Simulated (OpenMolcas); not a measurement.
# Re⁵⁺ among point charges: CASSCF and CASPT2 levels and susceptibility

Aim: the splitting of the states of Re⁵⁺ in the field of 6 point charges, its lowest levels with spin-orbit coupling and its magnetic susceptibility.

Method: state-averaged CASSCF and CASPT2, spin-orbit coupling by RASSI with atomic mean-field integrals. Code: OpenMolcas 26.06.

## (1) The atom as given

```
Species                           : Re⁵⁺ (rhenium, Z = 75, 70 electrons)
Basis                             : ANO-RCC-VDZP [7s6p4d2f1g], 68 functions
Scalar Hamiltonian                : DKH2, point nucleus
Inactive shells                   : 1s 2s 2p 3s 3p 3d 4s 4p 4d 4f 5s 5p
Active space                      : 2 electrons in 5 orbitals (5d)
Some configurations of this space : 5d²
Orbitals                          : optimised for each spin and parity, averaged over all roots
```

The outer shells:

5d2
```
5d [↑ ][↑ ][  ][  ][  ]
```

The ion sits among 6 point charges of -0.75 e arranged as a trigonal prism (D3h), 2.1 Å from the ion, with a polar angle of 54.5° against the regular 49.1°.

Each step is its own input file, run in one work folder so that later steps find the files of earlier ones. Labels, J, g values, rates, χT and fits are worked out afterwards by a script from the matrices that RASSI stores.

## (2) Basis and integrals

The input, a.inp:

```
&GATEWAY
Coord
1

Re 0.0 0.0 0.0
Basis=ANO-RCC-VDZP
Group=NoSym
NoMove
AngMom=0.0 0.0 0.0
AMFI
XField
6 Angstrom 0
1.709664 0.000000 1.219446 -0.750000
-0.854832 1.480612 1.219446 -0.750000
-0.854832 -1.480612 1.219446 -0.750000
1.709664 0.000000 -1.219446 -0.750000
-0.854832 1.480612 -1.219446 -0.750000
-0.854832 -1.480612 -1.219446 -0.750000
&SEWARD
```

The run is started by

```bash
> OMP_NUM_THREADS=1 MOLCAS_MEM=1689 MOLCAS_PROJECT=a pymolcas a.inp > a.log
```

The program printed:

```text
Basis set label: RE.ANO-RCC...7S6P4D2F1G.

      Electronic valence basis set:
      ------------------
      Associated Effective Charge  75.000000 au
      Associated Actual Charge     75.000000 au
      Nuclear Model: Point charge

      Shell  nPrim  nBasis  Cartesian Spherical Contaminant
         s      24       7        X
         p      21       6        X
         d      15       4                 X
         f      11       2                 X
         g       4       1                 X
                  Relativistic Douglas-Kroll-Hess integrals:
                    - DKH order of Hamiltonian: 2
                    - DKH order of Properties : 0
                  Atomic mean-field integrals
```

## (3) CASSCF: triplets, 10 roots

The input, a.inp:

```
&RASSCF
FileOrb=start.orb
Symmetry=1
Spin=3
nActEl=2 0 0
Inactive=34
Ras2=5
CIRoot=10 10 1
SDav=10
CIMx=300
Iter=120 100
PrWF=0.3
OrbListing=Nothing
MaxOrb=0
>>> COPY $Project.JobIph JOB001
```

The run is started by

```bash
> OMP_NUM_THREADS=1 MOLCAS_MEM=1689 MOLCAS_PROJECT=a pymolcas a.inp > a.log
```

start.orb holds the contracted functions of the basis, ordered by shell, or the orbitals of the step before.

The program printed (excerpt; [...] marks lines left out):

```text
[...]
      Number of active orbitals                  5
[...]
      Spin quantum number                      1.0
[...]
      Active orbitals                            5
[...]
      Number of CSFs                            10
      Number of root(s) required                10
[...]
      Convergence after  8 iterations
[...]
      Natural orbitals and occupation numbers for root  1
      sym 1:   0.000000   0.000000   1.000000  -0.000000   1.000000
      Natural orbitals and occupation numbers for root  2
      sym 1:   1.000000   0.000000   1.000000   0.000000  -0.000000
      Natural orbitals and occupation numbers for root  3
      sym 1:   0.282262   0.282262  -0.000000   0.717738   0.717738
::    RASSCF root number  1 Total energy: -16677.08992291
::    RASSCF root number  2 Total energy: -16677.08992290
::    RASSCF root number  3 Total energy: -16677.08150656
[...]
::    RASSCF root number  7 Total energy: -16677.07659850
::    RASSCF root number  8 Total energy: -16677.02371836
::    RASSCF root number  9 Total energy: -16677.02299235
::    RASSCF root number 10 Total energy: -16677.02299234
```

## (4) Reference wave functions, singlets, 15 roots

The input, a.inp:

```
&RASSCF
FileOrb=start.orb
Symmetry=1
Spin=1
nActEl=2 0 0
Inactive=34
Ras2=5
CIRoot=15 15 1
SDav=15
CIMx=300
Iter=120 100
PrWF=0.3
OrbListing=Nothing
MaxOrb=0
>>> COPY $Project.JobIph JOB002
```

The program printed (excerpt; [...] marks lines left out):

```text
[...]
      Number of active orbitals                  5
[...]
      Spin quantum number                      0.0
[...]
      Active orbitals                            5
[...]
      Number of CSFs                            15
      Number of root(s) required                15
[...]
      Convergence after  7 iterations
[...]
      Natural orbitals and occupation numbers for root  1
      sym 1:   0.489445   0.914343   0.489445   0.053384   0.053384
      Natural orbitals and occupation numbers for root  2
      sym 1:   0.000002   0.803375   0.801067   0.197778   0.197778
      Natural orbitals and occupation numbers for root  3
      sym 1:   0.802221   0.802223   0.000000   0.197778   0.197778
::    RASSCF root number  1 Total energy: -16677.03580571
::    RASSCF root number  2 Total energy: -16677.03290494
::    RASSCF root number  3 Total energy: -16677.03290494
[...]
::    RASSCF root number 12 Total energy: -16677.00004001
::    RASSCF root number 13 Total energy: -16676.99890668
::    RASSCF root number 14 Total energy: -16676.99890668
::    RASSCF root number 15 Total energy: -16676.88275717
```

## (5) RASSI: spin-orbit coupling between the states

The input, a.inp:

```
&RASSI
NrOfJobIphs=2 10 15
1 2 3 4 5 6 7 8 9 10
1 2 3 4 5 6 7 8 9 10 11 12 13 14 15
IphNames
JOB001
JOB002
EJob
SpinOrbit
DIPRint=1.0
SOCoupling=1000.0
Subsets=2
Property=9
'ANGMOM' 1 'ANGMOM' 2 'ANGMOM' 3 'MLTPL  1' 1 'MLTPL  1' 2 'MLTPL  1' 3
'AMFI' 1 'AMFI' 2 'AMFI' 3
SOProperty=3
'ANGMOM' 1 'ANGMOM' 2 'ANGMOM' 3
```

The run is started by

```bash
> OMP_NUM_THREADS=1 MOLCAS_MEM=1689 MOLCAS_PROJECT=a pymolcas a.inp > a.log
```

The program printed (excerpt; [...] marks lines left out):

```text
SPIN-FREE ENERGIES:
  (Shifted by EMIN (a.u.) =     -16677.0899229080)
 SF State       Relative EMIN(au)   Rel lowest level(eV)    D:o, cm**(-1)      L_eff
     1             0.0000000000        0.0000000000              0.0000         3.0
     2             0.0000000036        0.0000000970              0.0008         3.0
     3             0.0084163495        0.2290205364           1847.1752         3.0
     4             0.0084163532        0.2290206389           1847.1760         3.0
     5             0.0101980253        0.2775024061           2238.2078         3.0
     6             0.0102083873        0.2777843704           2240.4820         3.0
     7             0.0133244129        0.3625757449           2924.3706         3.0
    11             0.0541171954        1.4726039058          11877.3515         2.1
    12             0.0570179633        1.5515378221          12513.9965         2.2
    13             0.0570179661        1.5515378993          12513.9971         2.2
[...]
Eigenvalues of complex Hamiltonian:
   -----------------------------------
  (Shifted by EMIN (a.u.) =     -16677.0899229080)
 SO State       Relative EMIN(au)   Rel lowest level(eV)    D:o, cm**(-1)     J-value
     1            -0.0466822457        0.0000000000              0.0000         1.8
     2            -0.0466822444        0.0000000352              0.0003         1.8
     3            -0.0448452116        0.0499882454            403.1824         1.0
     4            -0.0448452101        0.0499882842            403.1827         1.0
     5            -0.0427953714        0.1057672386            853.0703         2.0
     6            -0.0043369603        1.1522739163           9293.7159         2.4
     7            -0.0043369597        1.1522739327           9293.7160         2.4
     8            -0.0033523765        1.1790658060           9509.8071         1.3
     9            -0.0033459741        1.1792400242           9511.2122         1.3
    10            -0.0026960305        1.1969258927           9653.8584         2.9
    11            -0.0026960294        1.1969259210           9653.8586         2.9
[...]
```

These steps: 6.4 s of run time, 1 thread of Arm Neoverse V1, shared host.

Spin-free states, with their symmetry labels:

```csv
state,degeneracy,E (cm-1),free-ion L (%)
3E,2,0,F (100)
3E,2,1847,F (100)
3A1,1,2238,F (100)
3A2,1,2240,F (100)
3A2,1,2924,F (99)
1A1,1,11877,D (96)
1E,2,12514,D (94)
1E,2,13527,D (100)
3A2,1,14530,P (99)
3E,2,14690,P (100)
1E,2,18367,G (100)
1A1,1,18806,G (95)
1E,2,18924,G (100)
1A1,1,19717,G (100)
1A2,1,19727,G (100)
1E,2,19976,G (94)
1A1,1,45468,S (100)
```

With spin-orbit coupling:

| E (cm-1) | Degeneracy | Label | 2S+1 | g |
| --- | --- | --- | --- | --- |
| 0.0 | 2 | E | 3 | 0.00 0.00 1.09 |
| 403.2 | 2 | E | 3 | 0.00 0.00 2.99 |
| 853.1 | 1 | A1 | 3 |  |
| 9294 | 2 | E | 3 | 0.00 0.00 3.99 |
| 9510 | 1 | A2 | 3 |  |
| 9511 | 1 | A1 | 3 |  |
| 9654 | 2 | E | 3 | 0.00 0.00 2.22 |
| 9832 | 1 | A2 | 3 |  |
| 16285 | 1 | A1 | 3 |  |
| 16285 | 1 | A2 | 3 |  |
| 16531 | 1 | A1 | 3 |  |
| 16665 | 2 | E | 3 | 0.00 0.00 5.06 |
| 17400 | 2 | E | 3 | 0.00 0.00 2.68 |
| 17470 | 2 | E | 3 | 0.00 0.00 9.72 |
| 18325 | 1 | A1 | 3 |  |
| 19881 | 1 | A1 | 1 |  |
| 19934 | 2 | E | 1 | 0.00 0.00 4.69 |
| 20053 | 2 | E | 3 | 0.00 0.00 2.43 |
| 22621 | 2 | E | 3 | 0.00 0.00 2.95 |
| 22666 | 1 | A2 | 3 |  |
| 30454 | 1 | A1 | 1 |  |
| 30457 | 2 | E | 1 | 0.00 0.00 8.28 |
| 30873 | 2 | E | 1 | 0.00 0.00 4.49 |
| 30904 | 2 | E | 1 | 0.00 0.00 2.09 |

Labels of spin-orbit levels are those of the rotation subgroup (D3 for D3h). Principal g values are given for doublets only; a zero marks a field direction without first-order Zeeman splitting.

Powder χT (cm³ K/mol): 0.04 at 2 K, 0.04 at 5 K, 0.04 at 10 K, 0.05 at 20 K, 0.07 at 50 K, 0.11 at 100 K, 0.14 at 150 K, 0.18 at 200 K, 0.21 at 250 K, 0.23 at 300 K.

## (6) CASPT2: IPEA 0.25, imaginary shift 0.1 (closed shells correlated: 4f 5s 5p)

The input, a.inp:

```
>>> COPY JOB001 $Project.JobIph
&CASPT2
Multistate=10 1 2 3 4 5 6 7 8 9 10
NoMult
Frozen=23
IPEA=0.25
Imaginary=0.1
MaxIter=60
WThr=0.0 0.3 0.05
PrWF=0.5
NoMix
>>> COPY JOB002 $Project.JobIph
&CASPT2
Multistate=15 1 2 3 4 5 6 7 8 9 10 11 12 13 14 15
NoMult
Frozen=23
IPEA=0.25
Imaginary=0.1
MaxIter=60
WThr=0.0 0.3 0.05
PrWF=0.5
NoMix
```

The run is started by

```bash
> OMP_NUM_THREADS=1 MOLCAS_MEM=1689 MOLCAS_PROJECT=a pymolcas a.inp > a.log
```

The program printed:

```text
Orbital specifications:
      -----------------------

      Symmetry species                           1
                                                 a
      Frozen orbitals                           23
      Inactive orbitals                         11
      Active orbitals                            5
      Secondary orbitals                        29
      Deleted orbitals                           0
      Number of basis functions                 68
Type of calculation                        SS-CASPT2
      Fock operator                              state-specific
      IPEA shift                                 0.25
      Real shift                                 0.00
      Imaginary shift                            0.10
      The input orbitals will be transformed to quasi-canonical
Reference energy:      -16677.0899229080
      E2 (Non-variational):      -0.7056138518
      Shift correction:          -0.0000852815
      E2 (Variational):          -0.7056991333
      Total energy:          -16677.7956220413
      Residual norm:              0.0000001554
      Reference weight:           0.93666
      Contributions to the CASPT2 correlation energy
      Active & Virtual Only:         -0.0021902677
      One Inactive Excited:          -0.0863131660
      Two Inactive Excited:          -0.6171104180
Reference energy:      -16677.0899229044
      E2 (Non-variational):      -0.7060036528
      Shift correction:          -0.0000857104
      E2 (Variational):          -0.7060893632
      Total energy:          -16677.7960122677
      Residual norm:              0.0000001638
      Reference weight:           0.93653
      Contributions to the CASPT2 correlation energy
      Active & Virtual Only:         -0.0022312643
      One Inactive Excited:          -0.0866438869
      Two Inactive Excited:          -0.6171285016
::    CASPT2 Root  1     Total energy: -16677.79562204
::    CASPT2 Root  2     Total energy: -16677.79601227
::    CASPT2 Root  3     Total energy: -16677.78919478
::    CASPT2 Root  4     Total energy: -16677.78919472
::    CASPT2 Root  5     Total energy: -16677.78737455
::    CASPT2 Root  6     Total energy: -16677.78731200
::    CASPT2 Root  7     Total energy: -16677.78381470
::    CASPT2 Root  8     Total energy: -16677.73750801
::    CASPT2 Root  9     Total energy: -16677.73715035
::    CASPT2 Root 10     Total energy: -16677.73715038
Orbital specifications:
      -----------------------

      Symmetry species                           1
                                                 a
      Frozen orbitals                           23
      Inactive orbitals                         11
      Active orbitals                            5
      Secondary orbitals                        29
      Deleted orbitals                           0
      Number of basis functions                 68
Type of calculation                        SS-CASPT2
      Fock operator                              state-specific
      IPEA shift                                 0.25
      Real shift                                 0.00
      Imaginary shift                            0.10
      The input orbitals will be transformed to quasi-canonical
Reference energy:      -16677.0358057126
      E2 (Non-variational):      -0.7155424311
      Shift correction:          -0.0002486804
      E2 (Variational):          -0.7157911115
      Total energy:          -16677.7515968241
      Residual norm:              0.0000006356
      Reference weight:           0.92898
      Contributions to the CASPT2 correlation energy
      Active & Virtual Only:         -0.0090375314
      One Inactive Excited:          -0.0846158654
      Two Inactive Excited:          -0.6218890342
Reference energy:      -16677.0329049447
      E2 (Non-variational):      -0.7153194910
      Shift correction:          -0.0002201227
      E2 (Variational):          -0.7155396137
      Total energy:          -16677.7484445584
      Residual norm:              0.0000007134
      Reference weight:           0.92971
      Contributions to the CASPT2 correlation energy
      Active & Virtual Only:         -0.0087825073
      One Inactive Excited:          -0.0847242221
      Two Inactive Excited:          -0.6218127615
::    CASPT2 Root  1     Total energy: -16677.75159682
::    CASPT2 Root  2     Total energy: -16677.74844456
::    CASPT2 Root  3     Total energy: -16677.74871783
::    CASPT2 Root  4     Total energy: -16677.74520389
::    CASPT2 Root  5     Total energy: -16677.74520387
::    CASPT2 Root  6     Total energy: -16677.71749768
::    CASPT2 Root  7     Total energy: -16677.71746246
::    CASPT2 Root  8     Total energy: -16677.71715099
::    CASPT2 Root  9     Total energy: -16677.71547747
::    CASPT2 Root 10     Total energy: -16677.71547743
::    CASPT2 Root 11     Total energy: -16677.71279997
::    CASPT2 Root 12     Total energy: -16677.71275566
::    CASPT2 Root 13     Total energy: -16677.71101523
::    CASPT2 Root 14     Total energy: -16677.71115341
::    CASPT2 Root 15     Total energy: -16677.61000673
```

Time for this run: 7.2 s (1 thread of Arm Neoverse V1, shared host).

SS-CASPT2: lowest energy less the reference's lowest, -0.7059 hartree; reference weights 0.928 to 0.937.

States without spin-orbit coupling:

```csv
state,degeneracy,E (cm-1),free-ion L (%)
3E,2,0,F (100)
3E,2,1453,F (100)
3A1,1,1853,F (100)
3A2,1,1867,F (100)
3A2,1,2634,F (99)
1A1,1,9705,D (96)
1E,2,10367,D (94)
1E,2,11108,D (100)
3A2,1,12797,P (99)
3E,2,12876,P (100)
1E,2,17193,G (100)
1A1,1,17265,G (95)
1E,2,17633,G (100)
1A1,1,18220,G (100)
1A2,1,18230,G (100)
1E,2,18597,G (94)
1A1,1,40781,S (100)
```

With spin-orbit coupling:

```tsv
E (cm-1)	Degeneracy	Label	2S+1	g
0	2	E	3	0.00 0.00 1.15
320	2	E	3	0.00 0.00 2.98
660	1	A1	3	
9420	2	E	3	0.00 0.00 4.06
9650	1	A2	3	
9660	1	A1	3	
9820	1	A2	3	
9830	2	E	3	0.00 0.00 2.18
15230	1	A1	3	
16380	1	A2	3	
16390	1	A1	3	
16640	2	E	3	0.00 0.00 4.99
17320	2	E	3	0.00 0.00 2.66
17360	2	E	3	0.00 0.00 9.68
17840	1	A1	3	
18430	1	A1	3	
18490	2	E	3	0.00 0.00 2.39
18500	2	E	3	0.00 0.00 4.67
21240	1	A2	3	
21240	2	E	3	0.00 0.00 2.96
29330	1	A1	1	
29710	2	E	1	0.00 0.00 4.59
29790	2	E	1	0.00 0.00 8.25
30110	2	E	1	0.00 0.00 2.12
```

Powder χT (cm³ K/mol): 0.04 at 2 K, 0.05 at 5 K, 0.05 at 10 K, 0.06 at 20 K, 0.09 at 50 K, 0.13 at 100 K, 0.18 at 150 K, 0.22 at 200 K, 0.25 at 250 K, 0.28 at 300 K.

## (7) The methods side by side

A. CASSCF
B. SS-CASPT2, IPEA 0.25, imaginary shift 0.1 (closed shells correlated: 4f 5s 5p)

```csv
method,ground state,first state of that spin (cm-1),first gap with spin-orbit (cm-1),χT at 300 K
A,3E,3E 1847,403.2,0.23
B,3E,3E 1453,315.8,0.28
```

## (8) Outcome

```
                                            quantity                                                                           value
                                              method  SS-CASPT2, IPEA 0.25, imaginary shift 0.1 (closed shells correlated: 4f 5s 5p)
                              spin-free ground state                                                  3E, 2-fold in its orbital part
first state of the same spin within the active space                                                                 3E at 1450 cm⁻¹
                                        lowest level                                                  2-fold E, g = 0.00, 0.00, 1.15
                                          next level                                                                      315.8 cm⁻¹
                                         χT at 300 K                                                                  0.28 cm³ K/mol
                           effective moment at 300 K                                                                         1.48 μB
```

Cost by method:

```csv
method,time of its own steps,time with the reference
A. CASSCF,6.4 s,6.4 s
"B. SS-CASPT2, IPEA 0.25, imaginary shift 0.1, +4f 5s 5p",7.2 s,14 s
```

Times are of one thread on a shared host.

In words: The spin-free ground state (3E) comes to 100 % from free-ion F terms and keeps the highest spin of the shell. χT at 300 K is 0.28, against 1.00 cm³ K/mol for the spin alone, so spin-orbit coupling lowers it. CASPT2 does not keep the components of a term degenerate, and the means are used. The field of point charges can differ much from that of real complexes. This is an electrostatic model: the charges have no orbitals.
